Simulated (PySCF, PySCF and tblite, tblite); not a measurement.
# C₆H₇NO₂: a path driven as rotation about a bond, and NMR exchange

Aim: the barrier and rate of rotation about a bond in C₆H₇NO₂ (`CC(=O)/C(C#N)=C(/C)O`), and what it does to NMR lines.

Programs: PySCF 2.14.0 with density-fitted response routines of our own, and tblite 0.8.0. All values are computed, except where a source is named. Atoms count from 0 throughout.

### 1 The molecule as given

16 atoms, charge 0, multiplicity 1; geometry from: force field or distance geometry start.

Bonds of the start (Å): C0–C1 1.52, C0–H10 1.09, C0–H11 1.09, C0–H9 1.09, C1–C3 1.50, C1–O2 1.24, C3–C4 1.41, C3–C6 1.35, C4–N5 1.16, C6–C7 1.50, C6–O8 1.39, C7–H12 1.10, C7–H13 1.09, C7–H14 1.10, O8–H15 0.98.

### 2 GFN2-xTB relaxation, start minimum

Job settings and geometry (Å):

```
{"job": {"xc": "GFN2-xTB", "basis": "xTB", "kind": "relax"}, "charge": 0, "multiplicity": 1}
C      2.593000     0.052800    -0.456100
C      1.244700    -0.637700    -0.370700
O      1.189400    -1.878100    -0.372600
C      0.003800     0.195500    -0.257000
C      0.140400     1.602100    -0.228300
N      0.272800     2.755400    -0.230000
C     -1.202400    -0.413800    -0.166500
C     -2.515900     0.304100    -0.042000
O     -1.364000    -1.798900    -0.171400
H      2.617300     0.680200    -1.346300
H      2.760800     0.649700     0.441800
H      3.374400    -0.697400    -0.528900
H     -3.171800     0.031400    -0.879600
H     -3.022300    -0.000100     0.876100
H     -2.434700     1.397300    -0.033300
H     -0.493300    -2.233500    -0.237200
```

Launch:

```sh
$ OMP_NUM_THREADS=1 python ens_run.py task.json out
```

The driver reads the study from task.json and runs its stages one after another.

Standard output:

```text
step      E/eV     max force
  0    -746.06388    2.835
  1    -746.12441    5.066
  2    -746.16168    3.021
  3    -746.22326    1.149
  4    -746.24560    0.481
  5    -746.25576    0.370
  6    -746.26995    0.352
  7    -746.27489    0.241
  8    -746.27952    0.205
  9    -746.28262    0.180
 10    -746.28454    0.115
 11    -746.28632    0.109
 12    -746.28876    0.183
 13    -746.29134    0.201
 14    -746.29300    0.101
 15    -746.29370    0.047
 16    -746.29409    0.061
 17    -746.29446    0.078
 18    -746.29484    0.059
 19    -746.29525    0.058
 20    -746.29576    0.056
 21    -746.29633    0.080
 22    -746.29682    0.066
 23    -746.29713    0.037
 24    -746.29734    0.032
 25    -746.29752    0.043
 26    -746.29764    0.035
 27    -746.29770    0.019
 28    -746.29773    0.014
 29    -746.29775    0.017
 30    -746.29777    0.014
 31    -746.29778    0.005
 32    -746.29778    0.005
 33    -746.29778    0.007
 34    -746.29779    0.005
 35    -746.29779    0.004
 36    -746.29779    0.002
 37    -746.21579    1.295
 38    -746.27180    0.770
 39    -746.27172    2.046
 40    -746.29138    0.615
 41    -746.29475    0.378
 42    -746.29683    0.084
 43    -746.29739    0.050
 44    -746.29767    0.033
 45    -746.29773    0.026
 46    -746.29778    0.021
 47    -746.29782    0.015
 48    -746.29784    0.011
 49    -746.29786    0.009
 50    -746.29787    0.008
 51    -746.29788    0.009
 52    -746.29789    0.010
 53    -746.29789    0.008
 54    -746.29790    0.006
 55    -746.29791    0.005
 56    -746.29791    0.005
 57    -746.29791    0.004
 58    -746.29791    0.004
 59    -746.29792    0.003
 60    -746.29792    0.004
 61    -746.29792    0.003
 62    -746.29792    0.002
```

Relaxing gained 0.234 eV and moved the atoms by 0.14 Å on average (rms).

### 3 Relaxed scan, rotation

Job settings and geometry (Å):

```
{"job": {"xc": "GFN2-xTB", "basis": "xTB", "coordinate": [["t", [3, 6, 8, 15], 0.5], ["t", [7, 6, 8, 15], 0.5]], "kind": "drive"}, "charge": 0, "multiplicity": 1}
C      2.532544     0.060787    -0.444924
C      1.228756    -0.674120    -0.359386
O      1.170375    -1.902251    -0.376902
C      0.022769     0.138707    -0.252654
C      0.143699     1.540154    -0.238158
N      0.261546     2.681945    -0.230378
C     -1.215884    -0.459497    -0.167610
C     -2.480235     0.320354    -0.037311
O     -1.360741    -1.762728    -0.183662
H      2.529266     0.719908    -1.311713
H      2.664138     0.683368     0.438765
H      3.352810    -0.648092    -0.522691
H     -3.244241    -0.119534    -0.675029
H     -2.835104     0.253761     0.991459
H     -2.328597     1.365115    -0.291146
H     -0.449024    -2.181350    -0.259636
```

Standard output:

```text
point  coordinate     E/eV
  0    -75.200     -746.25363
  1    -60.900     -746.12811
  2    -46.100     -745.94721
  3    -30.900     -745.75922
  4    -15.400     -745.61132
  5      0.200     -745.52853
  6     15.800     -745.52161
  7     31.200     -745.57174
  8     46.300     -745.64619
  9     61.100     -745.71699
 10     75.900     -745.76696
 11     90.600     -745.78482
```

The highest point is number 6, 16.9 kcal/mol above the first.

### 4 Nudged elastic band, leg 1

Changed since step 3:

```diff
@@ -1,2 +1,2 @@
-{"job": {"xc": "GFN2-xTB", "basis": "xTB", "coordinate": [["t", [3, 6, 8, 15], 0.5], ["t", [7, 6, 8, 15], 0.5]], "kind": "drive"}, "charge": 0, "multiplicity": 1}
+{"job": {"xc": "GFN2-xTB", "basis": "xTB", "kind": "neb"}, "charge": 0, "multiplicity": 1}
 C      2.532544     0.060787    -0.444924
```

Standard output:

```text
image   E - E0 / eV
  0       0.0000
  1       0.0504
  2       0.3798
  3       0.7802
  4       0.6867
  5       0.5340
  6       0.5096
```

The highest point is number 3, 18.0 kcal/mol above the first.

### 5 Saddle search, leg 1

Job settings and geometry (Å):

```
{"job": {"xc": "GFN2-xTB", "basis": "xTB", "kind": "saddle"}, "charge": 0, "multiplicity": 1}
C      2.582278     0.149238    -0.298522
C      1.345876    -0.674067    -0.061004
O      1.368354    -1.867250     0.119018
C      0.077630     0.111375    -0.007594
C      0.181948     1.511583     0.118984
N      0.285583     2.650438     0.214554
C     -1.144742    -0.477518    -0.029584
C     -2.418923     0.280128     0.171112
O     -1.271413    -1.792810    -0.320762
H      2.476036     0.736188    -1.208819
H      2.720259     0.844244     0.528982
H      3.449548    -0.501561    -0.374163
H     -3.166447    -0.068818    -0.539369
H     -2.802006     0.091850     1.175782
H     -2.267216     1.349268     0.056245
H     -1.416765    -2.342288     0.455139
```

Standard output:

```text
step      E/eV     max force
  0    -745.51773   0.0236
  1    -745.52083   0.1277
  2    -745.51896   0.0270
  3    -745.52053   0.0287
  4    -745.52181   0.0423
  5    -745.52286   0.0375
  6    -745.52387   0.0456
  7    -745.52443   0.0693
  8    -745.52442   0.0527
  9    -745.52409   0.1477
 10    -745.52459   0.0286
 11    -745.52491   0.0372
 12    -745.52503   0.0168
 13    -745.52507   0.0249
 14    -745.52509   0.0065
 15    -745.52506   0.0226
 16    -745.52510   0.0000
lowest wavenumbers (cm-1): -576.7 41.7 92.3 104.9 120.1 156.2
```

Point group C1; 1 imaginary mode, 577i cm⁻¹, carried by H15. Steps downhill from it reached both ends.

### 6 Shieldings, start: PBE0/pcSseg-1 in chloroform

Job settings and geometry (Å):

```
{"job": {"kind": "nmr", "xc": "PBE0", "basis": "pcSseg-1", "solvent": "chloroform", "pop": false}, "charge": 0, "multiplicity": 1}
C      2.532544     0.060787    -0.444924
C      1.228756    -0.674120    -0.359386
O      1.170375    -1.902251    -0.376902
C      0.022769     0.138707    -0.252654
C      0.143699     1.540154    -0.238158
N      0.261546     2.681945    -0.230378
C     -1.215884    -0.459497    -0.167610
C     -2.480235     0.320354    -0.037311
O     -1.360741    -1.762728    -0.183662
H      2.529266     0.719908    -1.311713
H      2.664138     0.683368     0.438765
H      3.352810    -0.648092    -0.522691
H     -3.244241    -0.119534    -0.675029
H     -2.835104     0.253761     0.991459
H     -2.328597     1.365115    -0.291146
H     -0.449024    -2.181350    -0.259636
```

Standard output:

```text
coarse grid: 14096 points
cycle   1  E = -437.2631663828  dE =  1.540e+00  |g| = 9.576e-01  |ddm| = 3.882e+00
cycle   2  E = -436.7796347191  dE =  4.835e-01  |g| = 1.841e+00  |ddm| = 2.675e+00
cycle   3  E = -437.4296006825  dE = -6.500e-01  |g| = 2.268e-01  |ddm| = 2.017e+00
cycle   4  E = -437.4399561956  dE = -1.036e-02  |g| = 8.552e-02  |ddm| = 2.299e-01
cycle   5  E = -437.4411585048  dE = -1.202e-03  |g| = 3.759e-02  |ddm| = 8.378e-02
cycle   6  E = -437.4414379434  dE = -2.794e-04  |g| = 8.663e-03  |ddm| = 3.435e-02
cycle   7  E = -437.4414517847  dE = -1.384e-05  |g| = 3.415e-03  |ddm| = 8.856e-03
cycle   8  E = -437.4414539124  dE = -2.128e-06  |g| = 7.762e-04  |ddm| = 2.879e-03
final grid: 138264 points
cycle   9  E = -437.5124595570  dE = -2.894e-05  |g| = 1.359e-02  |ddm| = 4.237e-02
cycle  10  E = -437.5123895763  dE =  6.998e-05  |g| = 2.367e-02  |ddm| = 3.027e-02
cycle  11  E = -437.5124941247  dE = -1.045e-04  |g| = 2.326e-03  |ddm| = 2.036e-02
cycle  12  E = -437.5124951281  dE = -1.003e-06  |g| = 5.910e-04  |ddm| = 2.087e-03
cycle  13  E = -437.5124951877  dE = -5.960e-08  |g| = 2.164e-04  |ddm| = 5.645e-04
cycle  14  E = -437.5124951968  dE = -9.088e-09  |g| = 8.860e-05  |ddm| = 2.271e-04
cycle  15  E = -437.5124951982  dE = -1.426e-09  |g| = 2.367e-05  |ddm| = 8.249e-05
cycle  16  E = -437.5124951983  dE = -1.031e-10  |g| = 5.985e-06  |ddm| = 2.262e-05
converged SCF energy = -437.5124951983

GIAO shielding tensors (ppm)
atom      isotropic    diamagn.    paramagn.     s11        s22        s33       span
  0 C      154.845     251.642     -96.797    138.194    139.016    187.325     49.131
  1 C      -22.477     245.978    -268.455    -93.999    -74.501    101.070    195.069
  2 O     -158.669     404.752    -563.421   -537.292   -284.247    345.532    882.824
  3 C       94.272     268.605    -174.333      3.001    134.103    145.711    142.710
  4 C       61.608     261.149    -199.541    -54.565    -45.943    285.332    339.897
  5 N      -47.906     345.380    -393.286   -209.901   -130.502    196.687    406.588
  6 C      -14.107     250.590    -264.698   -118.125    -31.422    107.225    225.350
  7 C      162.152     249.019     -86.867    148.222    150.022    188.213     39.990
  8 O      120.794     394.218    -273.423    -38.932     75.932    325.383    364.315
  9 H       28.843      29.049      -0.206     25.130     29.050     32.350      7.220
 10 H       28.857      29.732      -0.875     25.130     29.035     32.406      7.275
 11 H       29.460      27.438       2.022     25.820     27.680     34.879      9.059
 12 H       29.315      26.736       2.579     25.457     27.335     35.152      9.695
 13 H       29.061      27.631       1.430     26.059     26.275     34.848      8.789
 14 H       28.979      29.697      -0.718     23.998     29.874     33.065      9.067
 15 H       16.676      32.444     -15.769      3.664     16.785     29.578     25.913
```

It took 21 s on 1 thread of Arm Neoverse V2, shared host; peak memory 1 GiB.

In short: HOMO -7.57 eV, LUMO -1.80 eV; dipole 2.04 D.

(Part 1 of 2 ends here.)
